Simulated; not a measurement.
# Ni3Pt: the cost of one run

Computed with an electronic-structure code (DFT PBE, scalar-relativistic, plane waves, PAW, unless a step's input says otherwise).

2 further runs of the same task are left out: 2 that didn't finish.

### 1 The structure to begin with

The structure is orthorhombic, space group Pmmm (No. 47). Conventional cell: a = 2.641 Å, b = 3.574 Å, c = 5.191 Å, α = 90.00°, β = 90.00°, γ = 90.00°. Around Ni (site symmetry mmm) lie 10 Ni at 2.54 to 2.64 Å and 2 Pt at 2.60 Å. Ni (site symmetry mm2) is surrounded by 8 Ni at 2.45 to 2.74 Å and 4 Pt at 2.61 Å. Around Pt (site symmetry mmm) lie 10 Ni at 2.60 to 2.61 Å and 2 Pt at 2.64 Å.

Coordinates:

```
Ni Pt
1.0
     2.64057    0.00000    0.00000
     0.00000    3.57385    0.00000
     0.00000    0.00000    5.19123
Ni Pt
3 1
Direct
  0.00000 0.00000 0.00000
  0.50000 0.50000 0.23623
  0.50000 0.50000 0.76377
  0.00000 0.00000 0.50000
```

The cell was relaxed beforehand at this level, from a generated guess; it is a trial structure. At a tolerance of 0.05 Å it has space group Pmmm (No. 47); it has 12.25 Å³/atom, an uncorrected energy of -0.04 eV/atom over the elements and, on its mesh, gap none (metal).

### 2 Volume × 0.97

Contents of input.yaml:

```yaml
crystal:
  lattice:
    - [2.6138920956, 0.0, 0.0]
    - [0.0, 3.5377470943, 0.0]
    - [0.0, 0.0, 5.1387931508]
  atoms:
    - { symbol: Ni, position: [0.0, 0.0, 0.0], spin: 0.82 }
    - { symbol: Ni, position: [0.5, 0.5, 0.2362297074], spin: 0.8 }
    - { symbol: Ni, position: [0.5, 0.5, 0.7637702926], spin: 0.8 }
    - { symbol: Pt, position: [0.0, 0.0, 0.5], spin: 0.38 }
basis:
  ecutwfc: 420
kpoints:
  mp_grid: { grid: [18, 14, 10] }
hamiltonian:
  xc: pbe
scf:
  occupations: { method: gaussian, width: 0.1 }
output:
  forces: true
  stress: true
  eigenvalues: true
  populations: true
magnetization:
  spin_polarized: true
relax:
  adjacent_minimum: "off"
  f_tol: 0.01
  max_steps: 30
  cell: { stress_tol: 0.1, fix: [volume] }
```

Launch:

```bash
dft run input.yaml --threads 4 --pin off --max-ram 8192MiB --backend cpu --events-out ev --progress --plain --runs-dir out
```

What time and memory should one allow on 4 threads of Intel Xeon at 2.50GHz (Skylake/Cascade Lake), shared host?

About 4.8 min, with a peak of 1.7 GiB.
